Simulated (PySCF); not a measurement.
# C2H9NSi2: core binding energies at several levels of theory

Aim: compute the core binding energies of C2H9NSi2 (`[SiH3]C/C=N\[SiH3]`) at several levels, and see how far they spread and what each costs.

Computed with PySCF 2.14.0, with density-fitted response routines of our own, on a single molecule in the gas phase. Atoms count from 0, in the outputs and in this text.

## 1. Starting geometry

14 atoms, charge 0, multiplicity 1; geometry from: GFN2-xTB. The atoms were then displaced at random by about 0.01 Å, so the start is not that level's minimum.

Bonds of the start (Å): Si0–C1 1.91, C1–C2 1.47, C2–N3 1.30, N3–Si4 1.70, Si0–H5 1.50, Si0–H6 1.46, Si0–H7 1.44, C1–H8 1.07, C1–H9 1.09, C2–H10 1.09, Si4–H11 1.48, Si4–H12 1.46, Si4–H13 1.44.

## 2. Relaxing the molecule at PBE0-D3(BJ)/def2-SVP

The job: settings as JSON, then the geometry in Å.

```
{"job": {"xc": "PBE0", "basis": "def2-SVP", "d3": "d3bj", "grid": 1, "shake": 0.01, "kind": "geom"}, "charge": 0, "multiplicity": 1}
Si    -2.003120    -0.350120     0.322590
C     -0.712970     0.103530    -1.005860
C      0.175550     1.143360    -0.470950
N      1.317820     0.983370     0.130620
Si     2.232970    -0.373910     0.580120
H     -2.767290     0.895460     0.661000
H     -2.927270    -1.306590    -0.272390
H     -1.343530    -0.869460     1.491610
H     -1.208150     0.475910    -1.882170
H     -0.148110    -0.795000    -1.236820
H     -0.173660     2.169750    -0.563590
H      2.203400    -0.339700     2.058470
H      1.810980    -1.702140     0.129830
H      3.536230    -0.049550     0.049780
```

The run is started by

```bash
$ OMP_NUM_THREADS=1 python probes_run.py task.json out
```

The driver reads the jobs from task.json and runs them one after another.

What it wrote:

```text
step   0  E = -714.65347186  max force = 0.057003
step   1  E = -714.66142570  max force = 0.011458
step   2  E = -714.66216363  max force = 0.005781
step   3  E = -714.66167542  max force = 0.009310
step   4  E = -714.66247255  max force = 0.003196
step   5  E = -714.66256426  max force = 0.001006
step   6  E = -714.66259308  max force = 0.000997
step   7  E = -714.66264921  max force = 0.000853
step   8  E = -714.66265976  max force = 0.000733
step   9  E = -714.66266969  max force = 0.000325
optimisation converged
```

Run time: 57 s. Hardware: 1 thread of Arm Neoverse V2, shared host; peak memory 0.53 GiB.

The steps of the relaxation: (the energy doesn't fall at every step)

```csv
step,energy from step 0 (eV),largest force component (eV/Å)
0,0.0000,2.9312
1,-0.2164,0.5892
2,-0.2365,0.2973
3,-0.2232,0.4787
4,-0.2449,0.1643
5,-0.2474,0.0517
6,-0.2482,0.0513
7,-0.2497,0.0439
8,-0.2500,0.0377
9,-0.2503,0.0167
```

Close pairs (by a distance rule), those that changed most:

```
   bond  before (Å)  after (Å)  change (Å)
 Si0–H7       1.439      1.493      +0.054
Si4–H13       1.444      1.491      +0.047
 N3–Si4       1.698      1.743      +0.045
Si4–H12       1.465      1.505      +0.040
 Si0–H6       1.457      1.493      +0.036
  C2–N3       1.301      1.265      -0.036
  C1–H8       1.073      1.102      +0.029
  C1–C2       1.469      1.497      +0.029
```

The end geometry stands in the next job.

| at the end point | value |
| --- | --- |
| point group (found at 0.08 Å tolerance) | C1 |
| rotational constants (GHz, main isotopes) | 5.840, 1.465, 1.299 |
| dipole moment (D) | 2.10 |

## 3. Core holes by ΔSCF: SCAN, X2C

The job: settings as JSON, then the geometry in Å.

```
{"job": {"kind": "xps"}, "charge": 0, "multiplicity": 1}
Si    -2.019199    -0.384397     0.094337
C     -0.600106     0.107595    -1.069403
C      0.235802     1.197782    -0.474053
N      1.267413     1.088123     0.249483
Si     2.152321    -0.294628     0.834668
H     -2.863721     0.807141     0.407199
H     -2.861940    -1.428002    -0.562331
H     -1.447594    -0.926557     1.362829
H     -1.049591     0.438806    -2.019716
H     -0.006624    -0.801237    -1.260066
H     -0.144067     2.220725    -0.679871
H      2.027615    -0.303964     2.321418
H      1.711632    -1.638910     0.322544
H      3.583371    -0.105439     0.459725
```

With the program's defaults for keys left out, this is: delta-SCF UKS SCAN, pcX-2 on the ionised atom, pcseg-1 elsewhere, spin-free X2C.

What it wrote:

```text
ground state, core basis on atom 0 (Si), 165 functions
  cycle   1  E = -716.42752065  |g| = 5.03e-01
  cycle   2  E = -716.26260238  |g| = 9.26e-01
  cycle   3  E = -716.47898276  |g| = 2.01e-01
  cycle   4  E = -716.48848504  |g| = 5.53e-02
  cycle   5  E = -716.48935722  |g| = 1.37e-02
  cycle   6  E = -716.48940499  |g| = 5.54e-03
  cycle   7  E = -716.48941278  |g| = 1.81e-03
  cycle   8  E = -716.48941341  |g| = 3.49e-04
  E(ground) = -716.51879571 Eh
hole in Si 1s of atom 0
  cycle   1  E = -647.55309017  |g| = 4.35e+00
  cycle   2  E = -645.79348657  |g| = 2.61e+00
  cycle   3  E = -641.29581368  |g| = 2.68e+00
  cycle   4  E = -648.52620617  |g| = 3.94e-01
  cycle   5  E = -648.56700455  |g| = 2.98e-01
  cycle   6  E = -648.61030200  |g| = 9.47e-02
  cycle   7  E = -648.61416519  |g| = 3.87e-02
  cycle   8  E = -648.61484526  |g| = 1.38e-02
  cycle   9  E = -648.61494438  |g| = 3.55e-03
  cycle  10  E = -648.61495068  |g| = 1.22e-03
  cycle  11  E = -648.61495203  |g| = 3.97e-04
  E(ion) = -648.65193887 Eh   <S^2> = 0.7525   hole on atom = 1.000   binding energy = 1846.751 eV
hole in Si 2p of atom 0
  cycle   1  E = -712.21205509  |g| = 1.23e+00
  cycle   2  E = -710.73966086  |g| = 1.67e+00
  cycle   3  E = -711.99228375  |g| = 1.00e+00
  cycle   4  E = -712.51415157  |g| = 1.80e-01
  cycle   5  E = -712.52216563  |g| = 1.75e-01
  cycle   6  E = -712.53659610  |g| = 5.15e-02
  cycle   7  E = -712.53809260  |g| = 1.02e-02
  cycle   8  E = -712.53815464  |g| = 2.40e-03
  cycle   9  E = -712.53815668  |g| = 8.31e-04
  cycle  10  E = -712.53815771  |g| = 4.73e-04
  E(ion) = -712.57887627 Eh   <S^2> = 0.7526   hole on atom = 1.002   binding energy = 107.211 eV
  2p3/2 = 106.999 eV   2p1/2 = 107.621 eV
ground state, core basis on atom 1 (C), 154 functions
  cycle   1  E = -716.39685081  |g| = 6.06e-02
  cycle   2  E = -716.39683465  |g| = 2.58e-02
  cycle   3  E = -716.39686074  |g| = 2.57e-02
  cycle   4  E = -716.39699902  |g| = 1.14e-02
  cycle   5  E = -716.39703004  |g| = 1.38e-03
  cycle   6  E = -716.39703326  |g| = 1.83e-04
  E(ground) = -716.46795174 Eh
hole in C 1s of atom 1
  cycle   1  E = -705.13655042  |g| = 1.51e+00
  cycle   2  E = -703.86352563  |g| = 2.17e+00
  cycle   3  E = -705.50026925  |g| = 6.63e-01
  cycle   4  E = -705.55584601  |g| = 5.73e-01
  cycle   5  E = -705.71536846  |g| = 6.72e-02
  cycle   6  E = -705.71716104  |g| = 1.31e-02
  cycle   7  E = -705.71721640  |g| = 9.60e-03
  cycle   8  E = -705.71726799  |g| = 2.23e-03
  cycle   9  E = -705.71727313  |g| = 9.16e-04
  cycle  10  E = -705.71727422  |g| = 3.99e-04
  E(ion) = -705.78639380 Eh   <S^2> = 0.7683   hole on atom = 1.000   binding energy = 290.660 eV
ground state, core basis on atom 2 (C), 154 functions
  cycle   1  E = -716.39940868  |g| = 5.75e-02
  cycle   2  E = -716.39935360  |g| = 2.22e-02
  cycle   3  E = -716.39926248  |g| = 2.99e-02
  cycle   4  E = -716.39945316  |g| = 8.09e-03
  cycle   5  E = -716.39947030  |g| = 4.16e-04
  E(ground) = -716.47010928 Eh
hole in C 1s of atom 2
  cycle   1  E = -705.08569048  |g| = 1.51e+00
  cycle   2  E = -703.05063337  |g| = 2.31e+00
  cycle   3  E = -705.46729039  |g| = 5.66e-01
  cycle   4  E = -705.57522707  |g| = 4.26e-01
  cycle   5  E = -705.62658402  |g| = 2.80e-01
  cycle   6  E = -705.66531133  |g| = 4.16e-02
  cycle   7  E = -705.66632694  |g| = 1.97e-02
  cycle   8  E = -705.66669118  |g| = 8.48e-03
  cycle   9  E = -705.66690414  |g| = 6.38e-03
  cycle  10  E = -705.66706252  |g| = 3.51e-03
  cycle  11  E = -705.66709558  |g| = 1.55e-03
  cycle  12  E = -705.66710256  |g| = 6.16e-04
  cycle  13  E = -705.66710361  |g| = 2.41e-04
  E(ion) = -705.73606579 Eh   <S^2> = 0.8556   hole on atom = 1.000   binding energy = 292.088 eV
ground state, core basis on atom 3 (N), 154 functions
  cycle   1  E = -716.41175420  |g| = 7.57e-02
  cycle   2  E = -716.41141716  |g| = 4.67e-02
  cycle   3  E = -716.41104309  |g| = 6.14e-02
  cycle   4  E = -716.41187898  |g| = 8.44e-03
  cycle   5  E = -716.41189848  |g| = 1.18e-03
  cycle   6  E = -716.41189966  |g| = 1.92e-04
  E(ground) = -716.48124431 Eh
hole in N 1s of atom 3
  cycle   1  E = -700.84226966  |g| = 1.87e+00
  cycle   2  E = -699.60316039  |g| = 2.32e+00
  cycle   3  E = -701.42137921  |g| = 5.38e-01
  cycle   4  E = -701.48842290  |g| = 3.73e-01
  cycle   5  E = -701.56999621  |g| = 9.74e-02
  cycle   6  E = -701.57402597  |g| = 2.62e-02
  cycle   7  E = -701.57430843  |g| = 1.14e-02
  cycle   8  E = -701.57438387  |g| = 2.84e-03
  cycle   9  E = -701.57439044  |g| = 1.20e-03
  cycle  10  E = -701.57439271  |g| = 3.89e-04
  E(ion) = -701.64230712 Eh   <S^2> = 0.7752   hole on atom = 1.000   binding energy = 403.788 eV
ground state, core basis on atom 4 (Si), 165 functions
  cycle   1  E = -716.49294890  |g| = 2.88e-01
  cycle   2  E = -716.49296240  |g| = 4.48e-02
  cycle   3  E = -716.49261258  |g| = 5.09e-02
  cycle   4  E = -716.49304515  |g| = 2.53e-02
  cycle   5  E = -716.49319230  |g| = 3.15e-03
  cycle   6  E = -716.49319588  |g| = 4.83e-04
  E(ground) = -716.52259314 Eh
hole in Si 1s of atom 4
  cycle   1  E = -647.56493437  |g| = 4.35e+00
  cycle   2  E = -647.57725325  |g| = 2.16e+00
  cycle   3  E = -648.16191725  |g| = 8.57e-01
  cycle   4  E = -648.53396025  |g| = 3.92e-01
  cycle   5  E = -648.60559834  |g| = 1.87e-01
  cycle   6  E = -648.61933385  |g| = 8.19e-02
  cycle   7  E = -648.62219929  |g| = 2.71e-02
  cycle   8  E = -648.62263880  |g| = 4.78e-03
  cycle   9  E = -648.62265003  |g| = 1.76e-03
  cycle  10  E = -648.62265194  |g| = 5.36e-04
  cycle  11  E = -648.62265323  |g| = 1.61e-04
  E(ion) = -648.65962302 Eh   <S^2> = 0.7524   hole on atom = 1.000   binding energy = 1846.645 eV
hole in Si 2p of atom 4
  cycle   1  E = -712.22510717  |g| = 1.23e+00
  cycle   2  E = -712.03489071  |g| = 1.13e+00
  cycle   3  E = -712.47568192  |g| = 3.40e-01
  cycle   4  E = -712.53958587  |g| = 1.33e-01
  cycle   5  E = -712.54780843  |g| = 5.78e-02
  cycle   6  E = -712.54900229  |g| = 3.14e-02
  cycle   7  E = -712.54948275  |g| = 5.37e-03
  cycle   8  E = -712.54949800  |g| = 1.76e-03
  cycle   9  E = -712.54949959  |g| = 5.70e-04
  cycle  10  E = -712.54949887  |g| = 1.64e-04
  E(ion) = -712.58973593 Eh   <S^2> = 0.7520   hole on atom = 1.002   binding energy = 107.018 eV
  2p3/2 = 106.795 eV   2p1/2 = 107.418 eV
```

It took 51 s on 1 thread of Arm Neoverse V2, shared host; peak memory 0.66 GiB.

The holes in one table. −ε is the ground-state orbital energy:

```
       hole  stands for               environment  ΔSCF (eV; 2p as the shell's mean)  −ε (eV)   ⟨S²⟩
Si1s on Si0         Si0  silicon bonded to C, 3 H                            1846.75   1793.6  0.753
Si2p on Si0         Si0  silicon bonded to C, 3 H                             107.21     96.5  0.753
  C1s on C1          C1      sp3 CH2 bonded to Si                             290.66    274.1  0.768
  C1s on C2          C2                C=N carbon                  292.09 (doubtful)    275.5  0.856
  N1s on N3          N3            imine nitrogen                             403.79    385.5  0.775
Si1s on Si4         Si4  silicon bonded to N, 3 H                            1846.65   1793.4  0.752
Si2p on Si4         Si4  silicon bonded to N, 3 H                             107.00     96.2  0.752
```

Doubtful: the ion did not converge, its hole moved, or its ⟨S²⟩ is well above 0.75.

With the spin-orbit splitting: Si0 2p3/2 107.00, 2p1/2 107.62 eV; Si4 2p3/2 106.79, 2p1/2 107.42 eV. The table gives each 2p level as the mean over the whole 2p shell (two parts 2p3/2, one part 2p1/2), which differs a little from the single hole in the log.

## 4. X-ray photoelectron lines: B3LYP, X2C

The job, as its differences from that of step 3:

```diff
@@ -1,2 +1,2 @@
-{"job": {"kind": "xps"}, "charge": 0, "multiplicity": 1}
+{"job": {"kind": "xps", "xc": "B3LYP"}, "charge": 0, "multiplicity": 1}
 Si    -2.019199    -0.384397     0.094337
```

Method: delta-SCF UKS B3LYP, pcX-2 on the ionised atom, pcseg-1 elsewhere, spin-free X2C.

What it wrote:

```text
ground state, core basis on atom 0 (Si), 165 functions
  cycle   1  E = -716.54283633  |g| = 4.51e-01
  cycle   2  E = -716.43958498  |g| = 8.03e-01
  cycle   3  E = -716.58833415  |g| = 1.24e-01
  cycle   4  E = -716.59171433  |g| = 4.11e-02
  cycle   5  E = -716.59215502  |g| = 6.39e-03
  cycle   6  E = -716.59216731  |g| = 1.58e-03
  cycle   7  E = -716.59216778  |g| = 4.91e-04
  E(ground) = -716.59238949 Eh
hole in Si 1s of atom 0
  cycle   1  E = -647.69462699  |g| = 4.39e+00
  cycle   2  E = -647.70594846  |g| = 2.15e+00
  cycle   3  E = -648.21216454  |g| = 1.01e+00
  cycle   4  E = -648.63896626  |g| = 5.32e-01
  cycle   5  E = -648.74971428  |g| = 2.27e-01
  cycle   6  E = -648.77341842  |g| = 4.78e-02
  cycle   7  E = -648.77454094  |g| = 1.54e-02
  cycle   8  E = -648.77467926  |g| = 2.03e-03
  cycle   9  E = -648.77468195  |g| = 3.69e-04
  E(ion) = -648.77490228 Eh   <S^2> = 0.7519   hole on atom = 1.000   binding energy = 1845.408 eV
hole in Si 2p of atom 0
  cycle   1  E = -712.32287258  |g| = 1.22e+00
  cycle   2  E = -712.23212375  |g| = 1.06e+00
  cycle   3  E = -712.58536836  |g| = 3.62e-01
  cycle   4  E = -712.63936034  |g| = 1.75e-01
  cycle   5  E = -712.65132555  |g| = 5.83e-02
  cycle   6  E = -712.65299270  |g| = 1.66e-02
  cycle   7  E = -712.65314909  |g| = 1.98e-03
  cycle   8  E = -712.65315189  |g| = 6.32e-04
  cycle   9  E = -712.65315221  |g| = 2.11e-04
  E(ion) = -712.65338737 Eh   <S^2> = 0.7526   hole on atom = 1.002   binding energy = 107.186 eV
  2p3/2 = 106.974 eV   2p1/2 = 107.593 eV
ground state, core basis on atom 1 (C), 154 functions
  cycle   1  E = -716.52630718  |g| = 4.44e-02
  cycle   2  E = -716.52625678  |g| = 2.47e-02
  cycle   3  E = -716.52629482  |g| = 2.32e-02
  cycle   4  E = -716.52641473  |g| = 6.67e-03
  cycle   5  E = -716.52642370  |g| = 8.77e-04
  cycle   6  E = -716.52642594  |g| = 6.75e-05
  E(ground) = -716.52646134 Eh
hole in C 1s of atom 1
  cycle   1  E = -705.27181693  |g| = 1.52e+00
  cycle   2  E = -704.36860853  |g| = 1.99e+00
  cycle   3  E = -705.71578886  |g| = 5.29e-01
  cycle   4  E = -705.74990246  |g| = 4.55e-01
  cycle   5  E = -705.84297396  |g| = 3.82e-02
  cycle   6  E = -705.84362675  |g| = 4.37e-03
  cycle   7  E = -705.84363880  |g| = 1.47e-03
  cycle   8  E = -705.84364023  |g| = 5.42e-04
  cycle   9  E = -705.84364027  |g| = 1.95e-04
  E(ion) = -705.84366371 Eh   <S^2> = 0.7601   hole on atom = 1.000   binding energy = 290.694 eV
ground state, core basis on atom 2 (C), 154 functions
  cycle   1  E = -716.52886352  |g| = 4.54e-02
  cycle   2  E = -716.52875067  |g| = 3.07e-02
  cycle   3  E = -716.52884072  |g| = 2.34e-02
  cycle   4  E = -716.52895027  |g| = 7.48e-03
  cycle   5  E = -716.52896284  |g| = 3.60e-04
  E(ground) = -716.52904375 Eh
hole in C 1s of atom 2
  cycle   1  E = -705.22034341  |g| = 1.51e+00
  cycle   2  E = -703.58952977  |g| = 2.21e+00
  cycle   3  E = -705.66718441  |g| = 4.49e-01
  cycle   4  E = -705.75671822  |g| = 2.59e-01
  cycle   5  E = -705.77538224  |g| = 1.79e-01
  cycle   6  E = -705.78955614  |g| = 2.30e-02
  cycle   7  E = -705.78985393  |g| = 9.09e-03
  cycle   8  E = -705.78993326  |g| = 3.28e-03
  cycle   9  E = -705.78996362  |g| = 2.01e-03
  cycle  10  E = -705.78998655  |g| = 6.87e-04
  cycle  11  E = -705.78998759  |g| = 2.02e-04
  E(ion) = -705.79010689 Eh   <S^2> = 0.7827   hole on atom = 1.000   binding energy = 292.221 eV
ground state, core basis on atom 3 (N), 154 functions
  cycle   1  E = -716.53994617  |g| = 5.73e-02
  cycle   2  E = -716.53938536  |g| = 5.80e-02
  cycle   3  E = -716.53985732  |g| = 3.46e-02
  cycle   4  E = -716.54011512  |g| = 1.45e-03
  cycle   5  E = -716.54011555  |g| = 2.82e-04
  E(ground) = -716.54023285 Eh
hole in N 1s of atom 3
  cycle   1  E = -700.98080539  |g| = 1.88e+00
  cycle   2  E = -700.06056668  |g| = 2.23e+00
  cycle   3  E = -701.61792003  |g| = 4.29e-01
  cycle   4  E = -701.66883163  |g| = 2.50e-01
  cycle   5  E = -701.70266289  |g| = 5.90e-02
  cycle   6  E = -701.70407540  |g| = 1.09e-02
  cycle   7  E = -701.70412983  |g| = 5.04e-03
  cycle   8  E = -701.70414376  |g| = 1.06e-03
  cycle   9  E = -701.70414592  |g| = 5.01e-04
  cycle  10  E = -701.70414671  |g| = 1.74e-04
  E(ion) = -701.70426873 Eh   <S^2> = 0.7638   hole on atom = 1.000   binding energy = 403.707 eV
ground state, core basis on atom 4 (Si), 165 functions
  cycle   1  E = -716.59551649  |g| = 1.66e-01
  cycle   2  E = -716.59547704  |g| = 5.05e-02
  cycle   3  E = -716.59524755  |g| = 5.28e-02
  cycle   4  E = -716.59577005  |g| = 1.73e-02
  cycle   5  E = -716.59583117  |g| = 2.47e-03
  cycle   6  E = -716.59583421  |g| = 2.74e-04
  E(ground) = -716.59612249 Eh
hole in Si 1s of atom 4
  cycle   1  E = -647.70438928  |g| = 4.39e+00
  cycle   2  E = -647.98539985  |g| = 2.03e+00
  cycle   3  E = -648.54216624  |g| = 6.57e-01
  cycle   4  E = -648.73385298  |g| = 2.85e-01
  cycle   5  E = -648.77729430  |g| = 8.02e-02
  cycle   6  E = -648.78036568  |g| = 2.40e-02
  cycle   7  E = -648.78052656  |g| = 1.35e-02
  cycle   8  E = -648.78061797  |g| = 1.17e-03
  cycle   9  E = -648.78061809  |g| = 2.88e-04
  E(ion) = -648.78092627 Eh   <S^2> = 0.7518   hole on atom = 1.000   binding energy = 1845.345 eV
hole in Si 2p of atom 4
  cycle   1  E = -712.33419025  |g| = 1.23e+00
  cycle   2  E = -712.30948822  |g| = 1.01e+00
  cycle   3  E = -712.63032494  |g| = 2.32e-01
  cycle   4  E = -712.65785314  |g| = 8.95e-02
  cycle   5  E = -712.66191122  |g| = 2.65e-02
  cycle   6  E = -712.66223107  |g| = 1.04e-02
  cycle   7  E = -712.66228051  |g| = 1.78e-03
  cycle   8  E = -712.66228185  |g| = 4.83e-04
  E(ion) = -712.66258495 Eh   <S^2> = 0.7521   hole on atom = 1.002   binding energy = 107.037 eV
  2p3/2 = 106.818 eV   2p1/2 = 107.437 eV
```

Wall time 58 s (1 thread of Arm Neoverse V2, shared host); peak memory 0.64 GiB.

The holes in one table. −ε is the ground-state orbital energy:

```csv
hole,stands for,environment,ΔSCF (eV; 2p as the shell's mean),−ε (eV),⟨S²⟩
Si1s on Si0,Si0,"silicon bonded to C, 3 H",1845.41,1803.2,0.752
Si2p on Si0,Si0,"silicon bonded to C, 3 H",107.18,99.1,0.753
C1s on C1,C1,sp3 CH2 bonded to Si,290.69,277.3,0.760
C1s on C2,C2,C=N carbon,292.22,278.8,0.783
N1s on N3,N3,imine nitrogen,403.71,389.2,0.764
Si1s on Si4,Si4,"silicon bonded to N, 3 H",1845.35,1803.0,0.752
Si2p on Si4,Si4,"silicon bonded to N, 3 H",107.02,98.9,0.752
```

With the spin-orbit splitting: Si0 2p3/2 106.97, 2p1/2 107.59 eV; Si4 2p3/2 106.82, 2p1/2 107.44 eV. The table gives each 2p level as the mean over the whole 2p shell (two parts 2p3/2, one part 2p1/2), which differs a little from the single hole in the log.

(Part 1 of 4 ends here.)
